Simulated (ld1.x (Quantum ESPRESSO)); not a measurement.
**An ultrasoft potential for manganese, from input to tests**

Do these settings give a usable potential? It is generated, then checked for transferability, scattering, ghosts and hardness.

The numbers are computed with ld1.x (Quantum ESPRESSO) 7.5 (PBE, scalar-relativistic, spin-unpolarised reference atom).

## (1) The atom and the settings

The settings as typed:

```
element                 : manganese (Mn, Z = 25)
type                    : ultrasoft
frozen core             : [Ar]
valence charge          : 7
reference configuration : 3d5 4s2 4p0
partial waves           : 4s (bound): rcut 2.85, rcutus 3.05 bohr; 4s channel at 0.05 Ry: rcut 2.85, rcutus 3.05 bohr; 4p (bound, empty): rcut 2.60, rcutus 2.95 bohr; 4p channel at 4.4 Ry: rcut 2.60, rcutus 2.95 bohr; 3d (bound): rcut 1.02, rcutus 1.08 bohr; 3d channel at -0.15 Ry: rcut 1.02, rcutus 1.08 bohr
local potential         : all-electron potential smoothed inside 2.35 bohr (lloc = -1)
core correction         : not asked for
augmentation charge     : PSQ, inside the norm-conserving radii
```

An earlier all-electron run gives the scale for the radii.

All-electron outer shells of the reference configuration (PBE, scalar-relativistic, ld1.x):

```csv
shell,level (eV),outermost node (bohr),outermost maximum (bohr)
3s,-85.88,0.34,0.74
3p,-54.59,0.31,0.75
3d,-6.77,–,0.76
4s,-5.11,1.05,2.51
4p,-1.37,1.16,3.43
```

## (2) Generating the potential

Mn.in

```
 &input
   title='Mn', zed=25., rel=1, dft='PBE', iswitch=3,
   config='[Ar] 3d5 4s2 4p0',
   nld=3, rlderiv=3.30, eminld=-2.0, emaxld=5.0, deld=0.02
 /
 &inputp
   pseudotype=3, tm=.true., lloc=-1, rcloc=2.35,
   nlcc=.false.,
   which_augfun='PSQ', rmatch_augfun_nc=.true.,
   file_pseudopw='Mn.UPF', file_wfcaegen='ae.wfc', file_wfcncgen='nc.wfc', file_beta='beta', file_chi='chi', file_wfcusgen='us.wfc'
 /
6
4S  1  0   2.00   0.00  2.85  3.05  0.0
4S  1  0   0.00   0.05  2.85  3.05  0.0
4P  2  1   0.00   0.00  2.60  2.95  0.0
4P  2  1   0.00   4.40  2.60  2.95  0.0
3D  3  2   5.00   0.00  1.02  1.08  0.0
3D  3  2   0.00  -0.15  1.02  1.08  0.0
 &test
   configts(1)='3d5 4s2 4p0'
 /
```

Run with:

```
$ ld1.x < Mn.in > Mn.out
```

What the program wrote to Mn.out (without the banner and most projector matrices):

```text
     Program LD1 v.7.5
     --------------------------- All-electron run ----------------------------

     Mn
     scalar relativistic calculation

     atomic number is 25.00
     dft =PBE   lsd =0 sic =0 latt =0  beta=0.20 tr2=1.0E-14
     Exchange-correlation= PBE
                           (   1   4   3   4   0   0   0)
     mesh =1187 r(mesh) = 100.09544 a.u. xmin = -7.00 dx = 0.01250
     1 Ry =  13.60569312 eV, c = 137.03599908

     n l     nl                  e(Ry)          e(Ha)          e(eV)
     1 0     1S 1( 2.00)      -472.5632      -236.2816     -6429.5493
     2 0     2S 1( 2.00)       -54.6792       -27.3396      -743.9485
     2 1     2P 1( 6.00)       -46.3180       -23.1590      -630.1890
     3 0     3S 1( 2.00)        -6.3120        -3.1560       -85.8792
     3 1     3P 1( 6.00)        -4.0125        -2.0063       -54.5931
     3 2     3D 1( 5.00)        -0.4977        -0.2488        -6.7709
     4 0     4S 1( 2.00)        -0.3753        -0.1877        -5.1069
     4 1     4P 1( 0.00)        -0.1007        -0.0504        -1.3704

     final scf error:  4.0E-15 reached in  30 iterations

     Etot =   -2316.594182 Ry,   -1158.297091 Ha,  -31518.869530 eV

     Ekin =    2342.158424 Ry,    1171.079212 Ha,   31866.688766 eV
     Encl =   -5530.002709 Ry,   -2765.001355 Ha,  -75239.519833 eV
     Eh   =     975.096519 Ry,     487.548260 Ha,   13266.864008 eV
     Exc  =    -103.846416 Ry,     -51.923208 Ha,   -1412.902472 eV

     normalization and overlap integrals

     s(1S/1S) =  1.000000  <r> =   0.0609  <r2> =    0.0050  r(max) =   0.0400
     s(2S/2S) =  1.000000  <r> =   0.2794  <r2> =    0.0922  r(max) =   0.2331
     s(2P/2P) =  1.000000  <r> =   0.2471  <r2> =    0.0751  r(max) =   0.1885
     s(3S/3S) =  1.000000  <r> =   0.8515  <r2> =    0.8370  r(max) =   0.7361
     s(3P/3P) =  1.000000  <r> =   0.9042  <r2> =    0.9647  r(max) =   0.7547
     s(3D/3D) =  1.000000  <r> =   1.2233  <r2> =    2.0288  r(max) =   0.7642
     s(4S/4S) =  1.000000  <r> =   3.0940  <r2> =   11.1372  r(max) =   2.5058
     s(4P/4P) =  1.000000  <r> =   4.5354  <r2> =   24.7127  r(max) =   3.4251

     ------------------------ End of All-electron run ------------------------

     --------------------- Generating US pseudopotential ---------------------

      Generating local potential from pseudized AE potential:
      Matching radius rcloc =   2.3500

      Local pseudo, rcloc= 2.354 Estimated cut-off energy=     4.36 Ry
      Wfc-us  4S rcutus= 3.023  Estimated cut-off energy=     5.13 Ry
      Wfc-us  4S rcutus= 3.023  Estimated cut-off energy=     6.19 Ry
      Wfc-us  4P rcutus= 2.948  Estimated cut-off energy=     8.43 Ry
      Wfc-us  4P rcutus= 2.948  Estimated cut-off energy=     8.64 Ry
      Wfc-us  3D rcutus= 1.085  Estimated cut-off energy=    96.34 Ry
      Wfc-us  3D rcutus= 1.085  Estimated cut-off energy=    97.55 Ry

     Q pseudized with Bessel functions
     Expected ecutrho=     409.3984 due to l1=  2   l2=  2

     ------------------- End of pseudopotential generation -------------------

     [... the all-electron block is printed once more ...]


     Computing logarithmic derivative in   3.31976
     Computing logarithmic derivative in   3.31976
     Computing the partial wave expansion
     R is outside the sphere for l=    0 j= 0.00
     R is outside the sphere for l=    0 j= 0.00
     R is outside the sphere for l=    1 j= 0.00
     R is outside the sphere for l=    1 j= 0.00
     R is outside the sphere for l=    2 j= 0.00
     R is outside the sphere for l=    2 j= 0.00

     ---------------------- Testing the pseudopotential ----------------------

     Mn
     scalar relativistic calculation

     atomic number is 25.00   valence charge is  7.00
     dft =PBE   lsd =0 sic =0 latt =0  beta=0.20 tr2=1.0E-14
     mesh =1187 r(mesh) = 100.09544 xmin = -7.00 dx = 0.01250

     n l     nl             e AE (Ry)        e PS (Ry)    De AE-PS (Ry)
     3 2     3D   1( 5.00)       -0.49765       -0.49766        0.00000
     1 0     4S   1( 2.00)       -0.37535       -0.37535        0.00000
     2 1     4P   1( 0.00)       -0.10072       -0.10072        0.00000

     eps = 1.6E-16  iter =  4

     Etot =   -2316.594182 Ry,   -1158.297091 Ha,  -31518.869530 eV
     Etotps =   -29.476899 Ry,     -14.738450 Ha,    -401.053645 eV

     Ekin =      38.089144 Ry,      19.044572 Ha,     518.229207 eV
     Encl =     -65.683446 Ry,     -32.841723 Ha,    -893.668814 eV
     Ehrt =      28.072857 Ry,      14.036428 Ha,     381.950671 eV
     Ecxc =      -6.208479 Ry,      -3.104240 Ha,     -84.470662 eV
     Epseu=     -23.746974 Ry,     -11.873487 Ha,    -323.094047 eV

     ---------------------- End of pseudopotential test ----------------------
```

Wall time 1.5 s (1 thread of Neoverse-V1, shared host). This counts the later configuration tests of the new file too.

Partial waves on a coarse radial grid (AE all-electron, PS pseudo):

| r (bohr) | 4s AE | 4s PS | 4p AE | 4p PS |
| --- | --- | --- | --- | --- |
| 0.152 | 0.1452 | 0.0707 | 0.1025 | 0.0035 |
| 0.305 | 0.0461 | 0.1408 | 0.0004 | 0.0139 |
| 0.458 | -0.1761 | 0.2087 | -0.1219 | 0.0308 |
| 0.610 | -0.2684 | 0.2731 | -0.1742 | 0.0533 |
| 0.762 | -0.2325 | 0.3335 | -0.1629 | 0.0807 |
| 0.915 | -0.1230 | 0.3896 | -0.1125 | 0.1121 |
| 1.068 | 0.0134 | 0.4402 | -0.0440 | 0.1463 |
| 1.220 | 0.1482 | 0.4848 | 0.0292 | 0.1818 |
| 1.372 | 0.2689 | 0.5234 | 0.1005 | 0.2178 |
| 1.525 | 0.3710 | 0.5559 | 0.1669 | 0.2537 |
| 1.678 | 0.4528 | 0.5822 | 0.2265 | 0.2883 |
| 1.830 | 0.5150 | 0.6022 | 0.2784 | 0.3209 |
| 1.982 | 0.5605 | 0.6165 | 0.3234 | 0.3511 |
| 2.135 | 0.5916 | 0.6253 | 0.3620 | 0.3788 |
| 2.288 | 0.6104 | 0.6289 | 0.3944 | 0.4036 |
| 2.440 | 0.6188 | 0.6278 | 0.4210 | 0.4253 |
| 2.592 | 0.6187 | 0.6222 | 0.4425 | 0.4440 |
| 2.745 | 0.6116 | 0.6125 | 0.4593 | 0.4596 |
| 2.898 | 0.5989 | 0.5990 | 0.4718 | 0.4718 |
| 3.050 | 0.5820 | 0.5820 | 0.4805 | 0.4805 |
| 3.202 | 0.5617 | 0.5617 | 0.4857 | 0.4857 |
| 3.355 | 0.5389 | 0.5389 | 0.4880 | 0.4880 |
| 3.508 | 0.5145 | 0.5145 | 0.4877 | 0.4877 |
| 3.660 | 0.4891 | 0.4891 | 0.4852 | 0.4852 |
| 3.812 | 0.4633 | 0.4633 | 0.4808 | 0.4808 |
| 3.965 | 0.4372 | 0.4372 | 0.4747 | 0.4747 |

[end of part 1 of 2]
